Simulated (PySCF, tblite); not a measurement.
**C₃H₈BNS: geometry, infrared bands and NMR shifts**

What infrared bands and NMR shifts should C₃H₈BNS (`CS/C=C/BN`) show?

Computed with tblite 0.8.0 and PySCF 2.14.0, with density-fitted response routines of our own, on a single molecule in the gas phase. Atoms count from 0, in the outputs and in this text.

## Step 1: The starting structure

14 atoms, charge 0, multiplicity 1; geometry from: force field or distance geometry start.

Bonds of the start (Å): C0–S1 1.79, S1–C2 1.79, C2–C3 1.32, C3–B4 1.58, B4–N5 1.52, C0–H6 1.09, C0–H7 1.11, C0–H8 1.11, C2–H9 1.08, C3–H10 1.10, B4–H11 1.20, N5–H12 1.04, N5–H13 1.05.

## Step 2: Relaxing the molecule with GFN2-xTB

The job: settings as JSON, then the geometry in Å.

```
{"job": {"kind": "relax", "xc": "GFN2-xTB", "basis": "xTB"}, "charge": 0, "multiplicity": 1}
C     -2.847900     0.243800    -0.367700
S     -1.522000     0.996900    -1.299200
C      0.107100     0.801600    -0.587600
C      0.338100     0.210700     0.566200
B      1.840200     0.131800     1.039100
N      2.983800     0.161000     0.036600
H     -2.636600    -0.762500     0.004800
H     -3.696300     0.109000    -1.077400
H     -3.269600     0.874400     0.448600
H      0.939000     1.202800    -1.139300
H     -0.472600    -0.215400     1.167500
H      2.060800    -0.492900     2.034500
H      2.669000    -0.049500    -0.928000
H      3.506300     1.067900     0.079800
```

On the command line:

```console
$ OMP_NUM_THREADS=1 python probes_run.py task.json out
```

This one command runs all jobs of the session in turn.

Log:

```text
step      E/eV     max force
  0    -485.48753    2.083
  1    -485.74865    1.495
  2    -485.93008    1.070
  3    -486.00761    0.783
  4    -486.13429    0.800
  5    -486.20929    0.817
  6    -486.28269    1.104
  7    -486.35253    0.983
  8    -486.42623    0.638
  9    -486.48226    0.617
 10    -486.56064    0.643
 11    -486.62754    0.683
 12    -486.67373    0.597
 13    -486.68694    1.251
 14    -486.72042    0.333
 15    -486.73312    0.271
 16    -486.74689    0.258
 17    -486.75236    0.175
 18    -486.75753    0.183
 19    -486.76127    0.191
 20    -486.76594    0.248
 21    -486.77181    0.245
 22    -486.77904    0.216
 23    -486.78617    0.222
 24    -486.79267    0.282
 25    -486.79910    0.300
 26    -486.80538    0.246
 27    -486.81026    0.153
 28    -486.81381    0.157
 29    -486.81690    0.192
 30    -486.81996    0.199
 31    -486.82296    0.139
 32    -486.82490    0.091
 33    -486.82603    0.098
 34    -486.82753    0.113
 35    -486.82893    0.096
 36    -486.83010    0.079
 37    -486.83113    0.086
 38    -486.83239    0.096
 39    -486.83386    0.104
 40    -486.83526    0.091
 41    -486.83633    0.088
 42    -486.83717    0.080
 43    -486.83809    0.078
 44    -486.83914    0.093
 45    -486.84007    0.080
 46    -486.84084    0.075
 47    -486.84163    0.080
 48    -486.84255    0.081
 49    -486.84356    0.080
 50    -486.84437    0.058
 51    -486.84488    0.050
 52    -486.84527    0.055
 53    -486.84566    0.046
 54    -486.84600    0.053
 55    -486.84621    0.045
 56    -486.84634    0.029
 57    -486.84647    0.028
 58    -486.84663    0.030
 59    -486.84681    0.033
 60    -486.84696    0.037
 61    -486.84714    0.040
 62    -486.84741    0.044
 63    -486.84781    0.041
 64    -486.84825    0.040
 65    -486.84857    0.042
 66    -486.84882    0.048
 67    -486.84908    0.038
 68    -486.84933    0.035
 69    -486.84952    0.026
 70    -486.84960    0.016
 71    -486.84964    0.012
 72    -486.84966    0.011
 73    -486.84967    0.012
 74    -486.84969    0.011
 75    -486.84972    0.014
 76    -486.84976    0.015
 77    -486.84980    0.017
 78    -486.84986    0.020
 79    -486.84995    0.023
 80    -486.85007    0.023
 81    -486.85018    0.023
 82    -486.85025    0.019
 83    -486.85031    0.017
 84    -486.85039    0.023
 85    -486.85050    0.027
 86    -486.85061    0.023
 87    -486.85067    0.019
 88    -486.85069    0.012
 89    -486.85070    0.010
 90    -486.85071    0.008
```

Hardware: 1 thread of Arm Neoverse N1, shared host.

Step by step: (not every step is listed)

| step | energy from step 0 (eV) | largest force (eV/Å) |
| --- | --- | --- |
| 0 | 0.0000 | 2.0831 |
| 1 | -0.2611 | 1.4946 |
| 2 | -0.4425 | 1.0702 |
| 3 | -0.5201 | 0.7825 |
| 4 | -0.6468 | 0.8003 |
| 5 | -0.7218 | 0.8170 |
| 6 | -0.7952 | 1.1038 |
| 7 | -0.8650 | 0.9829 |
| 8 | -0.9387 | 0.6378 |
| 15 | -1.2456 | 0.2708 |
| 22 | -1.2915 | 0.2157 |
| 29 | -1.3294 | 0.1916 |
| 36 | -1.3426 | 0.0792 |
| 43 | -1.3506 | 0.0778 |
| 50 | -1.3568 | 0.0578 |
| 57 | -1.3589 | 0.0283 |
| 64 | -1.3607 | 0.0397 |
| 71 | -1.3621 | 0.0116 |
| 78 | -1.3623 | 0.0201 |
| 85 | -1.3630 | 0.0272 |
| 86 | -1.3631 | 0.0232 |
| 87 | -1.3631 | 0.0190 |
| 88 | -1.3632 | 0.0117 |
| 89 | -1.3632 | 0.0100 |
| 90 | -1.3632 | 0.0081 |

Distances of close pairs at the start and the end, largest changes first:

| bond | before (Å) | after (Å) | change (Å) |
| --- | --- | --- | --- |
| B4–N5 | 1.521 | 1.384 | -0.137 |
| N5–H13 | 1.048 | 1.005 | -0.042 |
| S1–C2 | 1.788 | 1.751 | -0.037 |
| N5–H12 | 1.036 | 1.006 | -0.030 |
| C0–H7 | 1.114 | 1.085 | -0.029 |
| C0–H8 | 1.114 | 1.086 | -0.028 |
| C0–S1 | 1.787 | 1.814 | +0.027 |
| B4–H11 | 1.196 | 1.174 | -0.022 |

The final coordinates are the input of the step that follows.

## Step 3: Infrared spectrum with GFN2-xTB

The job: settings as JSON, then the geometry in Å.

```
{"job": {"kind": "ir", "xc": "GFN2-xTB", "basis": "xTB"}, "charge": 0, "multiplicity": 1}
C     -2.746887     0.168542    -0.300130
S     -1.639307     0.970272    -1.492488
C     -0.057485     0.782725    -0.764810
C      0.267106     0.230588     0.403400
B      1.716423     0.117072     0.958864
N      2.814183     0.297407     0.135069
H     -2.464620    -0.873848    -0.183699
H     -3.746115     0.240305    -0.717249
H     -2.700134     0.693107     0.649771
H      0.680101     1.216434    -1.424187
H     -0.533919    -0.156721     1.021251
H      1.899225    -0.138851     2.089518
H      2.744291     0.501241    -0.847779
H      3.766460     0.231280     0.450302
```

Log:

```text
mode    cm-1     km/mol
  1      40.6      8.70
  2     130.7      1.34
  3     144.0      5.52
  4     183.3      2.48
  5     201.1      0.83
  6     210.7      0.21
  7     367.3      0.83
  8     484.2      2.03
  9     535.5      0.28
 10     598.3    215.18
 11     707.3      4.21
 12     723.9     18.63
 13     785.1     55.14
 14     812.2     35.15
 15     852.2      6.86
 16     932.7      1.08
 17     938.4      2.05
 18     955.3      8.25
 19     993.0     23.34
 20    1092.7     70.92
 21    1207.8      3.19
 22    1290.5     30.88
 23    1312.1      7.81
 24    1364.6    294.58
 25    1449.8      4.69
 26    1452.9      6.51
 27    1542.3    157.01
 28    1603.0    238.01
 29    2607.0    213.75
 30    3026.9      2.10
 31    3032.8      8.25
 32    3048.4     32.33
 33    3060.4      4.11
 34    3065.6     32.68
 35    3488.0      4.04
 36    3526.5      0.94
```

Which atoms move in the most intense modes:

| cm⁻¹ | km/mol | atoms |
| --- | --- | --- |
| 598 | 215.2 | H12 42 %, H13 28 %, N5 22 % |
| 785 | 55.1 | C2 43 %, S1 22 % |
| 812 | 35.1 | H11 56 %, B4 18 %, H12 14 % |
| 1093 | 70.9 | H11 47 %, B4 20 %, N5 17 % |
| 1365 | 294.6 | B4 60 %, N5 14 %, H13 10 % |
| 1542 | 157.0 | H12 39 %, H13 37 %, N5 18 % |
| 1603 | 238.0 | C3 50 %, C2 44 % |
| 2607 | 213.8 | H11 92 % |

## Step 4: NMR shieldings: PBE0/pcSseg-1

The job, as its differences from that of step 3:

```diff
@@ -1,2 +1,2 @@
-{"job": {"kind": "ir", "xc": "GFN2-xTB", "basis": "xTB"}, "charge": 0, "multiplicity": 1}
+{"job": {"kind": "nmr", "xc": "PBE0", "basis": "pcSseg-1"}, "charge": 0, "multiplicity": 1}
 C     -2.746887     0.168542    -0.300130
```

Level: GIAO PBE0/pcSseg-1 NMR shielding, non-relativistic, gas phase.

Log:

```text
coarse grid: 11992 points
cycle   1  E = -596.4334424794  dE =  5.884e-01  |g| = 4.721e-01  |ddm| = 3.305e+00
cycle   2  E = -596.3940182192  dE =  3.942e-02  |g| = 6.162e-01  |ddm| = 9.502e-01
cycle   3  E = -596.4893498027  dE = -9.533e-02  |g| = 1.061e-01  |ddm| = 6.336e-01
cycle   4  E = -596.4923237818  dE = -2.974e-03  |g| = 3.275e-02  |ddm| = 1.334e-01
cycle   5  E = -596.4925492751  dE = -2.255e-04  |g| = 1.372e-02  |ddm| = 3.640e-02
cycle   6  E = -596.4925947771  dE = -4.550e-05  |g| = 1.955e-03  |ddm| = 1.284e-02
cycle   7  E = -596.4925956039  dE = -8.268e-07  |g| = 6.279e-04  |ddm| = 2.553e-03
final grid: 110552 points
cycle   8  E = -596.5271223748  dE = -3.512e-05  |g| = 1.015e-02  |ddm| = 3.087e-02
cycle   9  E = -596.5271031398  dE =  1.923e-05  |g| = 1.335e-02  |ddm| = 2.022e-02
cycle  10  E = -596.5271475005  dE = -4.436e-05  |g| = 1.024e-03  |ddm| = 1.302e-02
cycle  11  E = -596.5271477674  dE = -2.669e-07  |g| = 3.964e-04  |ddm| = 1.447e-03
cycle  12  E = -596.5271478061  dE = -3.869e-08  |g| = 1.089e-04  |ddm| = 4.097e-04
cycle  13  E = -596.5271478088  dE = -2.724e-09  |g| = 3.409e-05  |ddm| = 1.120e-04
cycle  14  E = -596.5271478091  dE = -2.758e-10  |g| = 9.620e-06  |ddm| = 3.891e-05
converged SCF energy = -596.5271478091

GIAO shielding tensors (ppm)
atom      isotropic    diamagn.    paramagn.     s11        s22        s33       span
  0 C      169.521     252.056     -82.535    159.146    166.727    182.691     23.545
  1 S      462.174    1056.315    -594.141    278.172    441.976    666.372    388.200
  2 C       37.610     259.587    -221.977    -75.881     41.559    147.152    223.034
  3 C       60.974     256.495    -195.522    -52.613     50.618    184.915    237.528
  4 B       69.419     194.405    -124.986     35.031     52.134    121.092     86.061
  5 N      166.394     316.623    -150.230     74.215    198.914    226.052    151.836
  6 H       29.503      31.574      -2.071     25.027     27.034     36.447     11.419
  7 H       29.580      28.192       1.388     24.733     26.874     37.133     12.400
  8 H       29.409      30.832      -1.423     24.875     26.821     36.532     11.657
  9 H       24.778      33.667      -8.889     21.540     22.924     29.872      8.332
 10 H       25.959      34.935      -8.976     22.172     24.208     31.496      9.324
 11 H       26.985      30.222      -3.237     25.666     27.154     28.134      2.467
 12 H       27.664      32.452      -4.788     22.081     27.381     33.530     11.449
 13 H       27.732      28.197      -0.465     22.814     24.697     35.685     12.871
```

Wall time 32 s (1 thread of Arm Neoverse N1, shared host); peak memory 0.71 GiB.

The references, computed at this level on geometries of the same kind, shield at (ppm): ¹H TMS 31.72, ¹³C TMS 186.9, ¹⁵N NH3 267.7, ¹¹B BF3·OEt2 100.1, ³³S CS2 504. Their shielding less the atom's gives the shift. The references are single molecules in the gas phase, so shifts against H2O, NH3, PH3, H3PO4 or CFCl3 are not on the usual liquid scales and can be off by tens of ppm. Atoms listed in one row are averaged.

| atoms | environment | σ (ppm) | δ (ppm) | δ scaled to CDCl3 |
| --- | --- | --- | --- | --- |
| C2 | alkene CH | 37.6 | 149.3 | 139.4 |
| C3 | alkene CH | 61.0 | 126.0 | 121.0 |
| C0 | methyl carbon bonded to S | 169.5 | 17.4 | 10.7 |
| H9 | hydrogen on an alkene CH | 24.78 | 6.94 | 6.65 |
| H10 | hydrogen on an alkene CH | 25.96 | 5.76 | 5.53 |
| H11 | hydrogen on a boron bonded to C, N | 26.98 | 4.73 | – |
| H12, H13 | hydrogen on a nitrogen bonded to B | 27.70 | 4.02 | – |
| H6, H7, H8 | hydrogen on a methyl carbon bonded to S | 29.50 | 2.22 | 2.20 |
| S1 | sulfide sulfur | 462 | 42 | – |
| B4 | boron bonded to C, N, H | 69.4 | 30.6 | – |
| N5 | nitrogen bonded to B, 2 H | 166.4 | 101.3 | – |

The scaled column applies a straight-line fit of computed shieldings to shifts measured in CDCl3, with any fitted terms for Cl, Br or S neighbours (root-mean-square error 0.16 ppm for H, 1.9 ppm for C).

The run also stored atomic charges by several schemes (e):

| atoms | Mulliken | IAO | Hirshfeld | ESP fit |
| --- | --- | --- | --- | --- |
| C0 | -0.41 | -0.51 | -0.11 | -0.39 |
| S1 | 0.05 | 0.18 | 0.03 | -0.12 |
| C2 | -0.28 | -0.23 | -0.06 | -0.19 |
| C3 | -0.31 | -0.32 | -0.15 | -0.18 |
| B4 | 0.33 | 0.10 | 0.11 | 0.25 |
| N5 | -0.44 | -0.53 | -0.23 | -0.81 |

Mayer bond orders: C0–S1 1.01, S1–C2 1.11, C2–C3 1.78, C3–B4 0.98, B4–N5 1.37.

## Step 5: Summary of results

| quantity | value |
| --- | --- |
| strongest single infrared mode (GFN2-xTB) | 1365 cm⁻¹, 295 km/mol |
| zero-point energy (GFN2-xTB) | 68.3 kcal/mol |
| ¹³C shifts against TMS (PBE0/pcSseg-1) | 149.3, 126.0, 17.4 ppm |
| ¹H shifts against TMS (PBE0/pcSseg-1, means over atoms taken as alike) | 6.94, 5.76, 4.73, 4.02, 2.22 ppm |
| ³³S shifts against CS2 (PBE0/pcSseg-1) | 42 ppm |
| ¹¹B shifts against BF3·OEt2 (PBE0/pcSseg-1) | 30.6 ppm |
| ¹⁵N shifts against NH3 (PBE0/pcSseg-1) | 101.3 ppm |

The optimisation took 90 steps and gained 1.363 eV; among the close pairs (by a distance rule), B4–N5 changed most, from 1.521 to 1.384 Å. No mode is imaginary among the 36: a minimum at this level. The strongest single mode, at 1365 cm⁻¹, moves mainly B4. Unscaled tight-binding wavenumbers are off by several per cent, some by more. Its intensities can rank the bands wrongly. At PBE0/pcSseg-1: The widest tensor belongs to S1: span 388 ppm, with a paramagnetic part of -594 ppm.
